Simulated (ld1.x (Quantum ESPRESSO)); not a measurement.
# Thallium: generating and testing a TM potential

Aim: build the potential from the settings below, then test how well it stands in for the atom: other configurations, scattering, ghost states and the plane-wave cutoff that it needs.

Program: ld1.x (Quantum ESPRESSO) 7.5. Reference atom: LDA (PW92), scalar-relativistic, spherical and spin-unpolarised. All values are calculated.

**1. Settings**

Typed settings, in words:

```json
{
 "element": "thallium (Tl, Z = 81)",
 "type": "norm-conserving Troullier–Martins (Kleinman–Bylander form)",
 "frozen core": "[Kr] 4d10 4f14",
 "valence charge": "21",
 "reference configuration": "5s2 5p6 5d10 6s2 6p0 (charge +1)",
 "partial waves": "5s (bound): rc 1.45 bohr; 5p (bound): rc 1.35 bohr; 5d (bound): rc 1.40 bohr",
 "occupied shells without a wave": "6s",
 "local potential": "all-electron potential smoothed inside 1.20 bohr (lloc = -1)",
 "core correction": "a·sin(br)/r model core inside 0.80 bohr"
}
```

An earlier all-electron run gives the scale for the radii.

All-electron outer shells of the reference configuration (LDA (PW92), scalar-relativistic, ld1.x):

```csv
shell,level (eV),outermost node (bohr),outermost maximum (bohr)
4d,-382.27,0.19,0.39
5s,-138.68,0.46,0.80
4f,-121.78,–,0.36
5p,-83.65,0.50,0.90
5d,-22.98,0.53,1.11
6s,-16.69,1.04,2.05
6p,-8.44,1.22,2.70
```

**2. Generation**

Tl.in reads:

```
 &input
   title='Tl', zed=81., rel=1, dft='PW', iswitch=3,
   config='[Xe] 4f14 5d10 6s2 6p0',
   nld=3, rlderiv=1.60, eminld=-12.0, emaxld=5.0, deld=0.04
 /
 &inputp
   pseudotype=2, tm=.true., lloc=-1, rcloc=1.20,
   nlcc=.true., rcore=0.80,
   file_pseudopw='Tl.UPF', file_wfcaegen='ae.wfc', file_wfcncgen='nc.wfc', file_beta='beta', file_chi='chi'
 /
3
5S  1  0   2.00   0.00  1.45  1.45  0.0
5P  2  1   6.00   0.00  1.35  1.35  0.0
5D  3  2  10.00   0.00  1.40  1.40  0.0
 &test
   configts(1)='5s2 5p6 5d10 6s2 6p0'
 /
```

Started as:

```
$ ld1.x < Tl.in > Tl.out
```

Output in Tl.out (without the banner and most projector matrices):

```text
     Program LD1 v.7.5
     --------------------------- All-electron run ----------------------------

     Tl
     scalar relativistic calculation

     atomic number is 81.00
     dft =PW   lsd =0 sic =0 latt =0  beta=0.20 tr2=1.0E-14
     Exchange-correlation= PW
                           (   1   4   0   0   0   0   0)
     mesh =1281 r(mesh) = 100.03807 a.u. xmin = -7.00 dx = 0.01250
     1 Ry =  13.60569312 eV, c = 137.03599908

     n l     nl                  e(Ry)          e(Ha)          e(eV)
     1 0     1S 1( 2.00)     -6289.8910     -3144.9455    -85578.3273
     2 0     2S 1( 2.00)     -1120.4406      -560.2203    -15244.3706
     2 1     2P 1( 6.00)      -963.9783      -481.9892    -13115.5931
     3 0     3S 1( 2.00)      -267.8257      -133.9128     -3643.9541
     3 1     3P 1( 6.00)      -222.8084      -111.4042     -3031.4627
     4 0     4S 1( 2.00)       -60.1428       -30.0714      -818.2838
     4 1     4P 1( 6.00)       -45.3850       -22.6925      -617.4943
     3 2     3D 1(10.00)      -176.1333       -88.0667     -2396.4160
     5 0     5S 1( 2.00)       -10.1927        -5.0963      -138.6784
     5 1     5P 1( 6.00)        -6.1479        -3.0739       -83.6460
     4 2     4D 1(10.00)       -28.0963       -14.0481      -382.2695
     4 3     4F 1(14.00)        -8.9505        -4.4753      -121.7782
     5 2     5D 1(10.00)        -1.6890        -0.8445       -22.9800
     6 0     6S 1( 2.00)        -1.2265        -0.6132       -16.6868
     6 1     6P 1( 0.00)        -0.6202        -0.3101        -8.4383

     final scf error:  9.1E-15 reached in  28 iterations

     Etot =  -40469.542945 Ry,  -20234.771473 Ha, -550616.182140 eV

     Ekin =   45586.552930 Ry,   22793.276465 Ha,  620236.649706 eV
     Encl = -100918.022170 Ry,  -50459.011085 Ha,-1373059.640220 eV
     Eh   =   15596.324754 Ry,    7798.162377 Ha,  212198.808455 eV
     Exc  =    -734.398460 Ry,    -367.199230 Ha,   -9992.000082 eV

     normalization and overlap integrals

     s(1S/1S) =  1.000000  <r> =   0.0163  <r2> =    0.0004  r(max) =   0.0100
     s(2S/2S) =  1.000000  <r> =   0.0688  <r2> =    0.0056  r(max) =   0.0582
     s(2P/2P) =  1.000000  <r> =   0.0624  <r2> =    0.0048  r(max) =   0.0482
     s(3S/3S) =  1.000000  <r> =   0.1777  <r2> =    0.0361  r(max) =   0.1642
     s(3P/3P) =  1.000000  <r> =   0.1794  <r2> =    0.0373  r(max) =   0.1642
     s(4S/4S) =  1.000000  <r> =   0.3919  <r2> =    0.1733  r(max) =   0.3699
     s(4P/4P) =  1.000000  <r> =   0.4179  <r2> =    0.1985  r(max) =   0.3889
     s(3D/3D) =  1.000000  <r> =   0.1625  <r2> =    0.0309  r(max) =   0.1327
     s(5S/5S) =  1.000000  <r> =   0.8760  <r2> =    0.8604  r(max) =   0.8030
     s(5P/5P) =  1.000000  <r> =   1.0068  <r2> =    1.1453  r(max) =   0.8986
     s(4D/4D) =  1.000000  <r> =   0.4400  <r2> =    0.2236  r(max) =   0.3938
     s(4F/4F) =  1.000000  <r> =   0.4677  <r2> =    0.2630  r(max) =   0.3563
     s(5D/5D) =  1.000000  <r> =   1.3845  <r2> =    2.2491  r(max) =   1.1113
     s(6S/6S) =  1.000000  <r> =   2.3767  <r2> =    6.3843  r(max) =   2.0504
     s(6P/6P) =  1.000000  <r> =   3.2013  <r2> =   11.6809  r(max) =   2.6995

     ------------------------ End of All-electron run ------------------------

     --------------------- Generating NC pseudopotential ---------------------

      Generating local potential from pseudized AE potential:
      Matching radius rcloc =   1.2000

      Local pseudo, rcloc= 1.198 Estimated cut-off energy=    17.39 Ry

      Computing core charge for nlcc:

       r > 0.80 : true rho core
       r < 0.80 : rho core = a sin(br)/r    a=  29.54  b=   3.40

      Integrated core pseudo-charge :  10.70

      Wfc   5S  rcut= 1.463  Using Troullier-Martins method

      Wfc   5P  rcut= 1.357  Using Troullier-Martins method

      Wfc   5D  rcut= 1.392  Using Troullier-Martins method

       Warning: n=2, l=0 expected 1 nodes, found 2
       Setting wfc to zero for this iteration
       (This warning will only be printed once per wavefunction)

     ------------------- End of pseudopotential generation -------------------

     [... the all-electron block is printed once more ...]


     Computing logarithmic derivative in   1.60692

       Warning: n=1, l=0 expected 0 nodes, found 1
       Setting wfc to zero for this iteration
       (This warning will only be printed once per wavefunction)

     Computing logarithmic derivative in   1.60692
     Computing the partial wave expansion
     R is outside the sphere for l=    0 j= 0.00
     R is outside the sphere for l=    1 j= 0.00
     R is outside the sphere for l=    2 j= 0.00

     ---------------------- Testing the pseudopotential ----------------------

     Tl
     scalar relativistic calculation

     atomic number is 81.00   valence charge is 21.00
     dft =PW   lsd =0 sic =0 latt =0  beta=0.20 tr2=1.0E-14
     mesh =1281 r(mesh) = 100.03807 xmin = -7.00 dx = 0.01250

     n l     nl             e AE (Ry)        e PS (Ry)    De AE-PS (Ry)
     1 0     5S   1( 2.00)      -10.19268       -8.23417       -1.95850  !
     2 1     5P   1( 6.00)       -6.14787       -4.32842       -1.81945  !
     3 2     5D   1(10.00)       -1.68900       -0.02563       -1.66337  !
     2 0     6S   1( 2.00)       -1.22645       -0.19386       -1.03259  !
     3 1     6P   1( 0.00)       -0.62020       -0.18606       -0.43414  !

     eps = 6.5E-15  iter = 30

     Etot =  -40469.542945 Ry,  -20234.771473 Ha, -550616.182140 eV
     Etotps =  -335.700529 Ry,    -167.850265 Ha,   -4567.438385 eV

     Ekin =     105.828875 Ry,      52.914437 Ha,    1439.875192 eV
     Encl =    -715.257445 Ry,    -357.628722 Ha,   -9731.573300 eV
     Ehrt =     277.766007 Ry,     138.883003 Ha,    3779.199048 eV
     Ecxc =     -57.433411 Ry,     -28.716705 Ha,    -781.421360 eV
     (Ecc =     -21.065161 Ry,     -10.532580 Ha,    -286.606114 eV)
     Epseu=      53.395445 Ry,      26.697722 Ha,     726.482036 eV

     ---------------------- End of pseudopotential test ----------------------
```

It took 7.2 s on 1 thread of Neoverse-V1, shared host. This counts the later configuration tests of the new file too.

Partial waves on a coarse radial grid (AE all-electron, PS pseudo):

```tsv
r (bohr)	5s AE	5s PS
0.072	-0.0759	0.1320
0.145	0.4742	0.2651
0.217	-0.1936	0.3949
0.290	-0.6962	0.5240
0.362	-0.6150	0.6477
0.435	-0.1793	0.7677
0.507	0.3294	0.8778
0.580	0.7673	0.9770
0.652	1.0657	1.0572
0.725	1.2327	1.1146
0.798	1.2877	1.1420
0.870	1.2627	1.1361
0.942	1.1864	1.0968
1.015	1.0793	1.0266
1.088	0.9590	0.9334
1.160	0.8386	0.8286
1.232	0.7232	0.7204
1.305	0.6156	0.6151
1.378	0.5192	0.5192
1.450	0.4359	0.4359
1.522	0.3637	0.3637
1.595	0.3011	0.3011
1.668	0.2484	0.2484
1.740	0.2046	0.2046
1.812	0.1680	0.1680
1.885	0.1373	0.1373
```

[end of part 1 of 2]
